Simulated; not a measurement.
# VBiS3: one candidate structure, part 3 of 4

Aim: relax VBiS3 from this start, tetragonal perovskite type (P4mm, No. 99), and see where it ends.

DFT PBE, scalar-relativistic, plane waves, PAW. Earlier steps stand in the parts before.

### 4 Relaxing cell and atoms

Contents of input.yaml:

```yaml
crystal:
  lattice:
    - [4.6114561971, 0.0, 0.0]
    - [0.0, 4.6114561971, 0.0]
    - [0.0, 0.0, 6.5458432845]
  atoms:
    - { symbol: V, position: [0.0, 0.0, 0.2268413804], spin: 2.25 }
    - { symbol: Bi, position: [0.5, 0.5, 0.5782208234] }
    - { symbol: S, position: [0.5, 0.5, 0.9588451488], spin: -0.17 }
    - { symbol: S, position: [0.0, 0.5, 0.3480463237] }
    - { symbol: S, position: [0.5, 0.0, 0.3480463237] }
basis:
  ecutwfc: 420
kpoints:
  mp_grid: { grid: [8, 8, 6] }
hamiltonian:
  xc: pbe
scf:
  occupations: { method: gaussian, width: 0.1 }
output:
  forces: true
  stress: true
  eigenvalues: true
  populations: true
magnetization:
  spin_polarized: true
relax:
  adjacent_minimum: "off"
  f_tol: 0.01
  max_steps: 80
  cell: { stress_tol: 0.05 }
```

Started as:

```bash
$ dft run input.yaml --threads 1 --pin off --max-ram 2560MiB --backend cpu --events-out ev --progress --plain --runs-dir out
```

Standard output:

```text
Warning: RAYON_NUM_THREADS=1 ignored (pool sized by the plan → 1); use --threads N
Engine: dft, aarch64-unknown-linux-gnu
Pseudopotentials: kind: paw
Pseudopotential: V, paw, valence charge 13, recommended cutoff 420 eV (normal), V.paw
Pseudopotential: Bi, paw, valence charge 15, recommended cutoff 420 eV (normal), Bi.paw
Pseudopotential: S, paw, valence charge 6, recommended cutoff 420 eV (normal), S.paw
Functional definition: PBE
  parameter kappa = 0.804
  parameter beta = 0.06672455060314922
  exchange = pbe_x(kappa = kappa, mu = beta*pi^2/3)
  correlation = pbe_c(beta = beta)
Crystal: 5 atoms, lattice volume = 139.201 Å³
Basis set: ecut = 420 eV, 2725 PW (Γ), exchange–correlation on 64×64×90 points (8 copies of the dense FFT grid, shifted against one another)
Bands: 30, of which v1, the nominal top of the filled ones, is band 23 counted from 1 (22 counted from 0)
Symmetry: 8 space group operations
Space group: P4mm (ITA 99), of the structure as read, at distance tolerance 5.2e-5 Å
Magnetic group: BNS 99.163 (UNI 823), of the structure as read, at distance tolerance 5.2e-5 Å
k-points: 60 of 384 (time reversal used)
Non-local potential: V, projectors of the file, l = 0: 3, l = 1: 2, l = 2: 3, l = 3: 1
Non-local potential: Bi, projectors of the file, l = 0: 2, l = 1: 2, l = 2: 2, l = 3: 2
Non-local potential: S, projectors of the file, l = 0: 2, l = 1: 2, l = 2: 2
PAW form: soft (Blöchl's): semilocal exchange-correlation on the pseudo side does not see the compensation charge
PAW one-centre angular grid: V, 590 points (default); XC on 64 Gauss nodes
PAW one-centre angular grid: Bi, 590 points (default); XC on 64 Gauss nodes
PAW one-centre angular grid: S, 110 points (default); XC on 64 Gauss nodes
Initial density: superposition of atomic densities (chi_scale 0.1, normalization cell, long waves kept (reshape's long-wave potential 0.08 eV rms))
Starting moments: Σ|m| = 2.42 μB on 2 of 5 sites
Initial wavefunctions: pseudopotential atomic-orbital guess
Functional: x = pbe(κ = 0.804, μ = 0.2195149727645171), c = pbe(β = 0.06672455060314922)
SCF iter   1: F=—  HF=-18016.032162 eV  |F-HF|=—  |Δ(HF+E_count)|=         —  Δρ=3.41e-2 (↑3.41e-2 ↓2.08e-2)  dr2=1.10e1  dr2_m=2.01e-1  M=2.215 μB ∫|m|=2.962 μB  β_m=0.30  ethr=3.10e-3  ⟨swp⟩=6.5  Hψ=15484  notcnv=0
Mixer restart at iter 1: flushing history
preconditioner: auto → Kerker (q_TF=auto, 2.269 Å⁻¹)  [metal: Δε(μ)=0.016 eV  Ē_g=11.279 eV  σ=0.100 eV  W_gap=0.09  n_scr=28 (ndim 8)  ℏωp=19.4 eV  f_vac=0.095  D(μ)=5.46/eV (n_scr^D=36)]
spin=Collinear: Kerker preconditioning applied to the charge; magnetization (m = ρ↑ − ρ↓) channel mixes plain (no charge-response kernel on spin).
SCF iter   2: F=—  HF=-18016.025905 eV  |F-HF|=—  |Δ(HF+E_count)|=   6.26e-3  Δρ=2.05e-2 (↑2.05e-2 ↓1.59e-2)  dr2=6.12e0  dr2_m=6.97e-2  M=2.155 μB ∫|m|=2.999 μB  β_m=0.58  ethr=3.10e-3  ⟨swp⟩=2.8  Hψ=6728  notcnv=0  defer=262
SCF iter   3: F=—  HF=-18015.332720 eV  |F-HF|=—  |Δ(HF+E_count)|=   6.93e-1  Δρ=5.99e-3 (↑5.99e-3 ↓5.36e-3)  dr2=7.78e-1  dr2_m=3.26e-3  M=2.079 μB ∫|m|=3.146 μB  β_m=0.65  ethr=3.10e-3  ⟨swp⟩=3.4  Hψ=6713  notcnv=0  defer=265
SCF iter   4: F=—  HF=-18015.108586 eV  |F-HF|=—  |Δ(HF+E_count)|=   2.24e-1  Δρ=6.21e-3 (↑6.21e-3 ↓2.61e-3)  dr2=1.46e-1  dr2_m=7.46e-3  M=2.020 μB ∫|m|=3.147 μB  β_m=0.73  ethr=1.69e-3  ⟨swp⟩=3.7  Hψ=6313  notcnv=0  defer=196
SCF iter   5: F=—  HF=-18015.192991 eV  |F-HF|=—  |Δ(HF+E_count)|=         —  Δρ=2.40e-3 (↑2.40e-3 ↓1.31e-3)  dr2=4.00e-2  dr2_m=1.32e-3  M=2.012 μB ∫|m|=3.091 μB  β_m=0.73  ethr=3.18e-4  ⟨swp⟩=2.4  Hψ=5852  notcnv=0  defer=194
Mixer restart at iter 5: flushing history
SCF iter   6: F=—  HF=-18015.200773 eV  |F-HF|=—  |Δ(HF+E_count)|=   7.78e-3  Δρ=1.55e-3 (↑1.55e-3 ↓9.26e-4)  dr2=2.05e-2  dr2_m=4.83e-4  M=2.019 μB ∫|m|=3.121 μB  β_m=0.86  ethr=8.70e-5  ⟨swp⟩=2.1  Hψ=4946  notcnv=0  defer=189
SCF iter   7: F=—  HF=-18015.205773 eV  |F-HF|=—  |Δ(HF+E_count)|=   5.00e-3  Δρ=7.65e-4 (↑7.65e-4 ↓6.02e-4)  dr2=1.04e-2  dr2_m=6.09e-5  M=2.018 μB ∫|m|=3.113 μB  β_m=0.93  ethr=4.45e-5  ⟨swp⟩=2.2  Hψ=4796  notcnv=0  defer=189
SCF iter   8: F=—  HF=-18015.210431 eV  |F-HF|=—  |Δ(HF+E_count)|=   4.66e-3  Δρ=5.37e-4 (↑5.37e-4 ↓3.16e-4)  dr2=3.43e-3  dr2_m=2.82e-5  M=2.023 μB ∫|m|=3.126 μB  β_m=0.97  ethr=2.27e-5  ⟨swp⟩=2.0  Hψ=4805  notcnv=0  defer=190
SCF iter   9: F=—  HF=-18015.212101 eV  |F-HF|=—  |Δ(HF+E_count)|=   1.67e-3  Δρ=1.01e-3 (↑1.01e-3 ↓1.65e-4)  dr2=2.35e-3  dr2_m=2.76e-4  M=2.017 μB ∫|m|=3.100 μB  β_m=0.98  ethr=7.46e-6  ⟨swp⟩=2.0  Hψ=5432  notcnv=0  defer=191
SCF iter  10: F=—  HF=-18015.212454 eV  |F-HF|=—  |Δ(HF+E_count)|=   3.52e-4  Δρ=2.53e-4 (↑2.53e-4 ↓7.77e-5)  dr2=1.79e-4  dr2_m=2.21e-5  M=2.020 μB ∫|m|=3.108 μB  β_m=0.99  ethr=5.11e-6  ⟨swp⟩=2.1  Hψ=4675  notcnv=0  defer=190
SCF iter  11: F=—  HF=-18015.212628 eV  |F-HF|=—  |Δ(HF+E_count)|=   1.75e-4  Δρ=4.59e-5 (↑4.59e-5 ↓3.31e-5)  dr2=1.49e-5  dr2_m=6.02e-7  M=2.020 μB ∫|m|=3.110 μB  β_m=1.00  ethr=3.88e-7  ⟨swp⟩=2.0  Hψ=4840  notcnv=0  defer=190
SCF iter  12: F=—  HF=-18015.212652 eV  |F-HF|=—  |Δ(HF+E_count)|=   2.37e-5  Δρ=2.62e-5 (↑2.62e-5 ↓1.47e-5)  dr2=6.27e-6  dr2_m=1.36e-7  M=2.020 μB ∫|m|=3.110 μB  β_m=1.00  ethr=3.23e-8  ⟨swp⟩=2.0  Hψ=4833  notcnv=0  defer=190
SCF iter  13: F=—  HF=-18015.212659 eV  |F-HF|=—  |Δ(HF+E_count)|=   7.02e-6  Δρ=1.16e-5 (↑1.16e-5 ↓9.27e-6)  dr2=1.70e-6  dr2_m=1.71e-8  M=2.020 μB ∫|m|=3.110 μB  β_m=1.00  ethr=1.36e-8  ⟨swp⟩=2.0  Hψ=4776  notcnv=0  defer=190
SCF iter  14: F=—  HF=-18015.212660 eV  |F-HF|=—  |Δ(HF+E_count)|=   1.26e-6  Δρ=1.21e-5 (↑1.21e-5 ↓4.36e-6)  dr2=5.78e-7  dr2_m=2.67e-8  M=2.020 μB ∫|m|=3.110 μB  β_m=1.00  ethr=3.69e-9  ⟨swp⟩=2.1  Hψ=5734  notcnv=0  defer=190
SCF iter  15: F=—  HF=-18015.212660 eV  |F-HF|=—  |Δ(HF+E_count)|=   1.62e-7  Δρ=1.38e-6 (↑1.38e-6 ↓1.02e-6)  dr2=1.72e-8  dr2_m=4.21e-10  M=2.020 μB ∫|m|=3.110 μB  β_m=1.00  ethr=1.26e-9  ⟨swp⟩=2.0  Hψ=4980  notcnv=0  defer=190
SCF iter  16: F=-18015.212660 eV  HF=-18015.212660 eV  |F-HF|=2.95e-9  |Δ(HF+E_count)|=   2.02e-8  Δρ=1.44e-6 (↑1.44e-6 ↓6.91e-7)  dr2=1.21e-8  dr2_m=2.52e-10  M=2.020 μB ∫|m|=3.110 μB  ethr=3.74e-11  ⟨swp⟩=8.8  Hψ=15281  notcnv=0
SCF 1 converged in 16 iterations: F = -18015.212660 eV  dr2 = 1.21e-8
relax step   1: F+E_penalty+E_count = -18015.21266035 eV  Δ(F+E_penalty+E_count) = +0.000e0 eV  max|allowed force component| = 1.141e-1 eV/Å  Δτ_max = 0.0000 Å  P = +0.016 GPa  Ω = 139.201 Å³  (16 SCF iters, dr2 threshold 1.00e-7 eV, accepted)
[... from here on, the SCF cycles and remarks between the steps are left out ...]
relax step   2: F+E_penalty+E_count = -18015.21715523 eV  Δ(F+E_penalty+E_count) = -4.495e-3 eV  max|allowed force component| = 8.093e-2 eV/Å  Δτ_max = 0.0469 Å  P = +0.010 GPa  Ω = 140.206 Å³  energy of the carried Pulay correction = -1.220e-4 eV  (10 SCF iters, dr2 threshold 5.00e-7 eV, accepted)
relax step   3: F+E_penalty+E_count = -18015.21765624 eV  Δ(F+E_penalty+E_count) = -5.010e-4 eV  max|allowed force component| = 1.718e-1 eV/Å  Δτ_max = 0.0464 Å  P = -0.031 GPa  Ω = 138.232 Å³  energy of the carried Pulay correction = +1.184e-4 eV  (10 SCF iters, dr2 threshold 4.09e-7 eV, accepted)
relax step   4: F+E_penalty+E_count = -18015.21631532 eV  Δ(F+E_penalty+E_count) = +1.341e-3 eV  max|allowed force component| = 1.649e-1 eV/Å  Δτ_max = 0.0125 Å  P = -0.429 GPa  Ω = 139.325 Å³  energy of the carried Pulay correction = -1.507e-5 eV  (9 SCF iters, dr2 threshold 5.00e-7 eV, rejected (line search))
relax step   5: F+E_penalty+E_count = -18015.21975179 eV  Δ(F+E_penalty+E_count) = -2.096e-3 eV  max|allowed force component| = 3.199e-2 eV/Å  Δτ_max = 0.0145 Å  P = +0.006 GPa  Ω = 138.514 Å³  energy of the carried Pulay correction = +8.389e-5 eV  (13 SCF iters, accepted)
relax step   6: F+E_penalty+E_count = -18015.21995422 eV  Δ(F+E_penalty+E_count) = -2.024e-4 eV  max|allowed force component| = 4.228e-3 eV/Å  Δτ_max = 0.0092 Å  P = -0.003 GPa  Ω = 138.935 Å³  energy of the carried Pulay correction = +3.245e-5 eV  (10 SCF iters, dr2 threshold 6.40e-8 eV, accepted)
relax step   7: F+E_penalty+E_count = -18015.21992605 eV  Δ(F+E_penalty+E_count) = +2.816e-5 eV  max|allowed force component| = 4.206e-3 eV/Å  Δτ_max = 0.0000 Å  P = -0.003 GPa  Ω = 138.935 Å³  stress off target by 4.47e-3 GPa  SCF on the basis re-selected at this cell (its energy is not comparable with the rows above)  (8 SCF iters)
basis re-selected at this cell: Δ(F+E_penalty+E_count) = +2.816e-5 eV, ΔP = +0.000 GPa vs the last step (what re-selecting the basis moved, of the pressure what is left beyond the Pulay correction that the steps carried, after the strain that the cell walked since its last selection, with what the two solves' SCF thresholds leave and, on support functions, any second-order correction that the steps lacked; it is no measure of the basis error at this ecutwfc). This SCF's stress stands 4.47e-3 GPa from its target on what of the cell is left free (relax.cell.stress_tol is 5.00e-2 GPa) and its largest allowed force component is 4.21e-3 eV/Å (relax.f_tol is 1.00e-2 eV/Å): within both
SCF converged after 8 iterations
Magnetization: 2.0026 μB (24.0013 up, 21.9987 down)
Absolute magnetization: 3.0850 μB (∫|ρ↑−ρ↓|, with the PAW one-centre terms)
Spin contamination: 0.2937 ħ² per cell (⟨S²⟩ above its minimum at these occupations)
Per-site moments (μB) at R_I (Å): [(2.0229550677179917, 1.0047731259787154), (-0.009757005184815813, 1.0286144004541646), (-0.15089829647679628, 1.0286144004541646), (-0.1282947734883878, 1.0047731259787154), (-0.12829477348838758, 1.0047731259787154)]
Free energy (F): -18015.219926 eV
Harris-Foulkes:  -18015.219926 eV  (|F-HF|=0.00e0)
Internal energy: -18015.203524 eV  (E = F + TS)
E sigma→0 (E₀):  -18015.211725 eV
Entropy (-TS):   -0.016402 eV (-3.280 meV/atom)
Fermi energy:    5.693640 eV
--- Per-component energies (eV) ---
  E_band       = -469.682969
  E_kinetic    = 952.736040
  E_local      = -4331.802633  (includes V_loc(G=0)·N_el)
  E_nonlocal   = 607.099949
  E_hartree    = 1686.063417
  E_xc         = -569.791531
  E_vxc        = -567.212785  (∫ρ·V_xc dr)
  E_paw        = -13579.418675  (= ΣΔE_a)
  E_vpaw       = -502.630193  (= ΣTr[D̂ρ^β])
  E_aug_tail   = -0.000147  (compensation charges beyond the density's cutoff)
  E_ewald      = -2780.089946
  E_smearing   = -0.016402  (= −TS)
  E_closure    = 0.000000  (closes the sum)
  Σ components = -18015.219926   (vs F -18015.219926, Δ=0.00e0)
--- Forces (eV/Å), atoms counted from 1 ---
  atom   1  V     -0.00000000    -0.00000000     0.00420590
  atom   2  Bi    -0.00000000     0.00000000     0.00385860
  atom   3  S     -0.00000000    -0.00000000    -0.00241893
  atom   4  S      0.00000000     0.00000000    -0.00282385
  atom   5  S     -0.00000000    -0.00000000    -0.00282385
  max |Σ_I F_I| component: 2.13e-6 eV/Å
--- Stress (GPa, compression-positive) ---
       -0.001913      -0.000000       0.000000
       -0.000000      -0.001913       0.000000
        0.000000       0.000000      -0.004473
  P = ⅓ Tr σ = -0.0028 GPa (-0.028 kbar)
--- Band table (eV; the first three rows and the last of 120) ---
  k-point 0 ↑: bands = ["-59.4846", "-33.3980", "-33.3190", "-33.3190", "-17.4196", "-17.3979", "-17.3365", "-17.3178", "-17.3178", "-8.7272", "-6.1185", "-5.8890", "-3.7307", "0.6907", "0.6907", "2.8684", "3.0873", "3.4185", "3.6264", "3.6264", "4.8168", "5.0441", "5.0441", "5.5575", "6.5248", "6.5248", "7.2408", "7.6467", "7.6467", "7.8215"]
[... 3 lines left out ...]
--- Relaxed structure (6 steps of the walk, 5 accepted, 1 SCFs on fresh bases) ---
  F+E_penalty+E_count = -18015.21992605 eV   max|allowed force component| = 4.206e-3 eV/Å   (the final SCF, on the basis selected at the relaxed cell)
  cell:  # Å, volume = 138.9348 Å³
    - [4.573117033084981, -1.9707391946614406e-33, 1.0152540361347197e-17]
    - [-1.9707391946614406e-33, 4.573117033084981, -5.050019186319942e-33]
    - [1.4411269521920736e-17, -7.168372150679178e-33, 6.643341151870529]
  atoms:
    - { symbol: V, position: [-9.35511859617649e-19, -5.4293238853226244e-34, 0.22344924246917952] }
    - { symbol: Bi, position: [0.49999999999999994, 0.49999999999999994, 0.5807745572713381] }
    - { symbol: S, position: [0.49999999999999994, 0.49999999999999994, 0.956129459384947] }
    - { symbol: S, position: [4.900886496106726e-19, 0.49999999999999994, 0.34982337043726786] }
    - { symbol: S, position: [0.49999999999999994, 2.505841793225827e-34, 0.34982337043726786] }
--- Löwdin populations: 5 sites ---
  site symbol       q [e]    m [muB]
     0      V     12.1522     2.5456
     1     Bi     14.1935     0.0425
     2      S      6.5896    -0.2219
     3      S      6.4010    -0.1998
     4      S      6.4010    -0.1998
  spilling = 0.005713 (of n_electrons = 46.000000)
```

Wall time 9.1 min (1 thread of Arm Neoverse V1, shared host); peak memory 0.65 GiB.

Step by step:

| step | E - E(step 1) (eV/cell) | largest force component (eV/Å) | pressure (GPa) | volume (Å³) |
| --- | --- | --- | --- | --- |
| 1 | 0.0000 | 0.1141 | 0.02 | 139.20 |
| 2 | -0.0045 | 0.0809 | 0.01 | 140.21 |
| 3 | -0.0050 | 0.1718 | -0.03 | 138.23 |
| 4 | -0.0037 | 0.1649 | -0.43 | 139.32 |
| 5 | -0.0071 | 0.0320 | 0.01 | 138.51 |
| 6 | -0.0073 | 0.0042 | 0.00 | 138.93 |
| 7 | -0.0073 | 0.0042 | 0.00 | 138.93 |

Step 1 is the start. Step 7 repeats the geometry before it on a plane-wave basis chosen anew for that cell, so its energy need not be comparable with the rows above. Step 4 was tried and not accepted.

|  | before | after | change |
| --- | --- | --- | --- |
| a (Å) | 4.611 | 4.573 | -0.8 % |
| b (Å) | 4.611 | 4.573 | -0.8 % |
| c (Å) | 6.546 | 6.643 | +1.5 % |
| volume (Å³/atom) | 27.84 | 27.79 | -0.2 % |
| shortest distance (Å) | 2.438 | 2.436 | -0.1 % |
| space group (0.01 Å) | P4mm | P4mm | same |

Forces and stress were held to the start's 8 operations: a distortion of lower symmetry was not tested.

Per atom:

| atom | moment in the atom's sphere (μB) | Löwdin electrons |
| --- | --- | --- |
| V1 | 2.02 | 12.15 |
| Bi2 | -0.01 | 14.19 |
| S3 | -0.15 | 6.59 |
| S4 | -0.13 | 6.40 |
| S5 | -0.13 | 6.40 |

The Löwdin counts miss 0.26 of the 46 electrons, which the atomic orbitals do not span, so they are no charges.

(Continued in part 4 of 4.)
